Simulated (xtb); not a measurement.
**CH3Cl2ISi (SMILES C[Si](Cl)(Cl)I): GFN2-xTB**

Aim: a structure relaxation of CH3Cl2ISi. 

The results are computed with xtb 6.7.1 later snapshot.

3 further runs of the same task are left out: 3 set aside as unsound or not needed.

**1. The structure to begin with**

CH3Cl2ISi: 8 atoms, total charge 0, spin state singlet. SMILES: `C[Si](Cl)(Cl)I`. Geometry: relaxed at PBE0-D4/def2-TZVP. The run starts from this shape.

Bond lengths: C1–Si2 1.845 Å, Si2–Cl3 2.042 Å, Si2–Cl4 2.042 Å, Si2–I5 2.430 Å, C1–H6 1.092 Å, C1–H7 1.092 Å, C1–H8 1.091 Å. Some angles: C1–Si2–Cl3 110.2°, C1–Si2–Cl4 110.1°, C1–Si2–I5 110.9°, Cl3–Si2–Cl4 108.0°, Cl3–Si2–I5 108.8°, Cl4–Si2–I5 108.8°, Si2–C1–H6 109.6°, Si2–C1–H7 109.9°, Si2–C1–H8 110.0°, H6–C1–H7 109.1°.

**2. A geometry optimisation at GFN2-xTB**

input.xyz

```xyz
8

C     -0.71810000    -0.30520000     0.71430000
Si     0.54710000     0.14330000    -0.55150000
Cl     2.28690000    -0.86580000    -0.19590000
Cl    -0.11080000    -0.36930000    -2.41590000
I      1.00370000     2.52940000    -0.51080000
H     -0.90820000    -1.38030000     0.67770000
H     -1.64880000     0.22960000     0.51610000
H     -0.35970000    -0.03880000     1.71020000
```

Run with:

```sh
$ xtb input.xyz --opt vtight -P 1 | tee xtb.out
```

Output:

```text
* xtb version 6.7.1
   ID    Z sym.   atoms
    1    6 C      1
    2   14 Si     2
    3   17 Cl     3, 4
    4   53 I      5
    5    1 H      6-8

           -------------------------------------------------
          |                Calculation Setup                |
           -------------------------------------------------

          program call               : xtb input.xyz --opt vtight -P 1
          coordinate file            : input.xyz
          omp threads                :                     1

           -------------------------------------------------
          |                 G F N 2 - x T B                 |
           -------------------------------------------------

      * Hamiltonian:
        H0-scaling (s, p, d)           1.850000    2.230000    2.230000
        zeta-weighting                 0.500000
      * Dispersion:
        s8                             2.700000
        a1                             0.520000
        a2                             5.000000
        s9                             5.000000
      * Repulsion:
        kExp                           1.500000    1.000000
        rExp                           1.000000
      * Coulomb:
        alpha                          2.000000
        third order                    shell-resolved
        anisotropic                    true
        a3                             3.000000
        a5                             4.000000
        cn-shift                       1.200000
        cn-exp                         4.000000
        max-rad                        5.000000

          ...................................................
          :                      SETUP                      :
          :.................................................:
          :  # basis functions                  47          :
          :  # atomic orbitals                  43          :
          :  # shells                           17          :
          :  # electrons                        32          :
          :  max. iterations                   250          :
          :  Hamiltonian                  GFN2-xTB          :
          :  restarted?                      false          :
          :  GBSA solvation                  false          :
          :  PC potential                    false          :
          :  electronic temp.          300.0000000     K    :
          :  accuracy                    1.0000000          :
          :  -> integral cutoff          0.2500000E+02      :
          :  -> integral neglect         0.1000000E-07      :
          :  -> SCF convergence          0.1000000E-05 Eh   :
          :  -> wf. convergence          0.1000000E-03 e    :
          :  Broyden damping             0.4000000          :
          :  net charge                          0          :
          :  unpaired electrons                  0          :
          ...................................................

 iter      E             dE          RMSdq      gap      omega  full diag
   1    -18.3685464 -0.183685E+02  0.662E+00    7.01       0.0  T
   2    -18.4350384 -0.664920E-01  0.620E+00    5.33       1.0  T
   3    -18.5181324 -0.830940E-01  0.292E+00    6.30       1.0  T
[... 13 lines of this table left out ...]
  17    -18.5250354 -0.741643E-09  0.134E-04    6.10     264.5  T

   *** convergence criteria satisfied after 17 iterations ***

         #    Occupation            Energy/Eh            Energy/eV
      -------------------------------------------------------------
         1        2.0000           -1.0876911             -29.5976
       ...           ...                  ...                  ...
        10        2.0000           -0.4856237             -13.2145
        11        2.0000           -0.4600056             -12.5174
        12        2.0000           -0.4584621             -12.4754
[... 8 lines of this table left out ...]
        21                         -0.0479009              -1.3035
       ...                                ...                  ...
        43                          0.9545421              25.9744
      -------------------------------------------------------------
                  HL-Gap            0.2241235 Eh            6.0987 eV
             Fermi-level           -0.3266523 Eh           -8.8887 eV

 SCC (total)                   0 d,  0 h,  0 min,  0.009 sec
 SCC setup                      ...        0 min,  0.000 sec (  0.679%)
 Dispersion                     ...        0 min,  0.000 sec (  0.248%)
 classical contributions        ...        0 min,  0.000 sec (  0.053%)
 integral evaluation            ...        0 min,  0.001 sec ( 12.336%)
 iterations                     ...        0 min,  0.006 sec ( 65.773%)
 molecular gradient             ...        0 min,  0.002 sec ( 20.095%)
 printout                       ...        0 min,  0.000 sec (  0.712%)

[... 3 lines left out ...]
         :: total energy             -18.435148031867 Eh    ::
[... 32 lines left out ...]
          :   energy convergence         0.1000000E-06 Eh   :
          :   grad. convergence          0.2000000E-03 Eh/α :
[... 26 lines left out ...]
 * total energy  :   -18.4351480 Eh     change       -0.7825562E-10 Eh
[... 16 lines left out ...]
 * total energy  :   -18.4347454 Eh     change        0.4026181E-03 Eh
[... 16 lines left out ...]
 * total energy  :   -18.4373851 Eh     change       -0.2639641E-02 Eh
[... 16 lines left out ...]
 * total energy  :   -18.4374660 Eh     change       -0.8096956E-04 Eh
[... 16 lines left out ...]
 * total energy  :   -18.4374991 Eh     change       -0.3303261E-04 Eh
[... 16 lines left out ...]
 * total energy  :   -18.4374998 Eh     change       -0.7603760E-06 Eh
[... 16 lines left out ...]
 * total energy  :   -18.4375056 Eh     change       -0.5744560E-05 Eh
[... 17 lines left out ...]
 * total energy  :   -18.4375056 Eh     change       -0.5157240E-07 Eh
[... 4 lines left out ...]
   *** GEOMETRY OPTIMIZATION CONVERGED AFTER 8 ITERATIONS ***
[... 2 lines left out ...]
 total energy gain   :        -0.0023576 Eh       -1.4794 kcal/mol
[... 15 lines left out ...]
 final structure:
[... 31 lines left out ...]
          |                Final Singlepoint                |
[... 18 lines left out ...]
          :  -> SCF convergence          0.1000000E-05 Eh   :
          :  -> wf. convergence          0.1000000E-03 e    :
[... 10 lines left out ...]
   *** convergence criteria satisfied after 3 iterations ***
[... 16 lines left out ...]
 SCC (total)                   0 d,  0 h,  0 min,  0.004 sec
 SCC setup                      ...        0 min,  0.000 sec (  5.240%)
 Dispersion                     ...        0 min,  0.000 sec (  0.342%)
 classical contributions        ...        0 min,  0.000 sec (  0.117%)
 integral evaluation            ...        0 min,  0.001 sec ( 24.063%)
 iterations                     ...        0 min,  0.001 sec ( 27.167%)
 molecular gradient             ...        0 min,  0.002 sec ( 40.987%)
 printout                       ...        0 min,  0.000 sec (  1.847%)

         :::::::::::::::::::::::::::::::::::::::::::::::::::::
         ::                     SUMMARY                     ::
         :::::::::::::::::::::::::::::::::::::::::::::::::::::
         :: total energy             -18.437505614247 Eh    ::
         :: gradient norm              0.000135766738 Eh/a0 ::
         :: HOMO-LUMO gap              5.871103672452 eV    ::
         ::.................................................::
         :: SCC energy               -18.524124235715 Eh    ::
         :: -> isotropic ES            0.029694329471 Eh    ::
         :: -> anisotropic ES         -0.004783512690 Eh    ::
         :: -> anisotropic XC         -0.009008388394 Eh    ::
         :: -> dispersion             -0.008391141332 Eh    ::
         :: repulsion energy           0.086618621469 Eh    ::
         :: add. restraining           0.000000000000 Eh    ::
         :: total charge              -0.000000000000 e     ::
         :::::::::::::::::::::::::::::::::::::::::::::::::::::

           -------------------------------------------------
          |                Property Printout                |
           -------------------------------------------------

    * Orbital Energies and Occupations

         #    Occupation            Energy/Eh            Energy/eV
      -------------------------------------------------------------
         1        2.0000           -1.0916052             -29.7041
       ...           ...                  ...                  ...
         4        2.0000           -0.7044918             -19.1702
         5        2.0000           -0.5985099             -16.2863
         6        2.0000           -0.5118171             -13.9273
[... 20 lines of this table left out ...]
        27                         -0.0073386              -0.1997
       ...                                ...                  ...
        43                          0.8382702              22.8105
      -------------------------------------------------------------
                  HL-Gap            0.2157591 Eh            5.8711 eV
             Fermi-level           -0.3240806 Eh           -8.8187 eV

     #   Z          covCN         q      C6AA      α(0)
     1   6          3.652    -0.190    24.596     7.122
     2  14          3.347     0.561   111.066    21.054
     3  17          0.830    -0.206   105.551    15.717
[... 4 lines of this table left out ...]
     8   1          0.925     0.060     2.195     2.317

 Mol. C6AA /au·bohr⁶  :       3571.363644
 Mol. C8AA /au·bohr⁸  :     201746.562326
 Mol. α(0) /au        :        100.333355

Wiberg/Mayer (AO) data.
largest (>0.10) Wiberg bond orders for each atom

 ---------------------------------------------------------------------------
     #   Z sym  total        # sym  WBO       # sym  WBO       # sym  WBO
 ---------------------------------------------------------------------------
     1   6      3.990 --     8      0.982     7      0.982     6      0.981
                             2      0.884
     2  14      4.139 --     3      1.096     4      1.096     5      1.032
                             1      0.884
     3  17      1.253 --     2      1.096
     4  17      1.253 --     2      1.096
     5  53      1.187 --     2      1.032
     6   1      0.997 --     1      0.981
     7   1      0.996 --     1      0.982
     8   1      0.996 --     1      0.982
 ---------------------------------------------------------------------------

Topologies differ in total number of bonds
Writing topology from bond orders to xtbtopo.mol

molecular dipole:
                 x           y           z       tot (Debye)
 q only:       -0.569      -0.066       0.600
   full:       -0.626      -1.932       0.244       5.200
molecular quadrupole (traceless):
                xx          xy          yy          xz          yz          zz
 q only:        0.087       0.591      -0.025      -0.475      -0.541      -0.061
  q+dip:        6.132      -5.702     -13.941      -0.878       1.542       7.810
   full:        5.871      -5.624     -13.404      -0.767       1.617       7.533

           -------------------------------------------------
          |                Geometry Summary                 |
           -------------------------------------------------

      molecular mass/u    :      240.9304039
   center of mass at/Å    :        0.8618143       1.1447203      -0.6673694
  moments of inertia/u·Å² :        0.2960708E+03   0.6451371E+03   0.7378724E+03
rotational constants/cm⁻¹ :        0.5693784E-01   0.2613031E-01   0.2284627E-01

 * 7 selected distances

     #   Z          #   Z                                           value/Å
     1   6          2  14                                         1.8938257
     2  14          3  17                                         2.0162554
     2  14          4  17                                         2.0162553
     2  14          5  53                                         2.4722776 (max)
     1   6          6   1                                         1.0867478
     1   6          7   1                                         1.0865245 (min)
     1   6          8   1                                         1.0865248

 * 4 distinct bonds (by element types)

   Z      Z             #   av. dist./Å        max./Å        min./Å
   1 H    6 C           3     1.0865991     1.0867478     1.0865245
   6 C   14 Si          1     1.8938257     1.8938257     1.8938257
  14 Si  17 Cl          2     2.0162554     2.0162554     2.0162553
  14 Si  53 I           1     2.4722776     2.4722776     2.4722776

optimized geometry written to: xtbopt.xyz

           -------------------------------------------------
          | TOTAL ENERGY              -18.437505614247 Eh   |
          | GRADIENT NORM               0.000135766738 Eh/α |
          | HOMO-LUMO GAP               5.871103672452 eV   |
           -------------------------------------------------

------------------------------------------------------------------------
------------------------------------------------------------------------
 total:
 * wall-time:     0 d,  0 h,  0 min,  0.064 sec
 *  cpu-time:     0 d,  0 h,  0 min,  0.064 sec
 * ratio c/w:     1.000 speedup
 SCF:
 * wall-time:     0 d,  0 h,  0 min,  0.009 sec
 *  cpu-time:     0 d,  0 h,  0 min,  0.009 sec
 * ratio c/w:     1.000 speedup
 ANC optimizer:
 * wall-time:     0 d,  0 h,  0 min,  0.049 sec
 *  cpu-time:     0 d,  0 h,  0 min,  0.049 sec
 * ratio c/w:     1.000 speedup
```

Standard error:

```text
normal termination of xtb
```

It also wrote xtbopt.xyz:

```text
8
 energy: -18.437505614247 gnorm: 0.000135766738 xtb: 6.7.1
C           -0.72347777497409       -0.30391503863988        0.72023548658901
Si           0.57832862029591        0.09443163081169       -0.59627316726531
Cl           2.31697629007650       -0.85935673009021       -0.23202439841791
Cl          -0.07550459386925       -0.36356013916443       -2.44776728839519
I            0.97411324949512        2.53196611406433       -0.47822514682268
H           -0.95660390342504       -1.36527779815450        0.73372436431855
H           -1.64724087540268        0.23659499196910        0.53302994126955
H           -0.37449101219647       -0.02798303079609        1.71150020872400
```

Wall time 0.074 s (1 thread of Arm Neoverse V2, shared host).

Steps, from the record of the run:

```tsv
step	energy from the first frame kept (eV)
0	0.0000
1	0.0110
2	-0.0609
3	-0.0631
4	-0.0640
5	-0.0640
6	-0.0642
7	-0.0642
```

After the run. Bond lengths: C1–Si2 1.894 Å, Si2–Cl3 2.016 Å, Si2–Cl4 2.016 Å, Si2–I5 2.472 Å, C1–H6 1.087 Å, C1–H7 1.087 Å, C1–H8 1.087 Å. Some angles: C1–Si2–Cl3 111.6°, C1–Si2–Cl4 111.6°, C1–Si2–I5 106.5°, Cl3–Si2–Cl4 109.8°, Cl3–Si2–I5 108.6°, Cl4–Si2–I5 108.6°, Si2–C1–H6 111.2°, Si2–C1–H7 111.1°, Si2–C1–H8 111.1°, H6–C1–H7 107.8°.

**3. Results**

At GFN2-xTB:

```
                      quantity          value
       total energy at the end   -18.43751 Eh
                 dipole moment         5.20 D
                   HOMO energy      -11.75 eV
                   LUMO energy       -5.88 eV
                 HOMO–LUMO gap        5.87 eV
             dispersion energy  -22.03 kJ/mol
mean polarisability (D4 model)    100.3 bohr³
```

In words: At the final geometry: Bond lengths: C1–Si2 1.894 Å, Si2–Cl3 2.016 Å, Si2–Cl4 2.016 Å, Si2–I5 2.472 Å, C1–H6 1.087 Å, C1–H7 1.087 Å, C1–H8 1.087 Å. Some angles: C1–Si2–Cl3 111.6°, C1–Si2–Cl4 111.6°, C1–Si2–I5 106.5°, Cl3–Si2–Cl4 109.8°, Cl3–Si2–I5 108.6°, Cl4–Si2–I5 108.6°, Si2–C1–H6 111.2°, Si2–C1–H7 111.1°, Si2–C1–H8 111.1°, H6–C1–H7 107.8°. The optimisation took 8 steps and changed the energy by -0.064 eV.
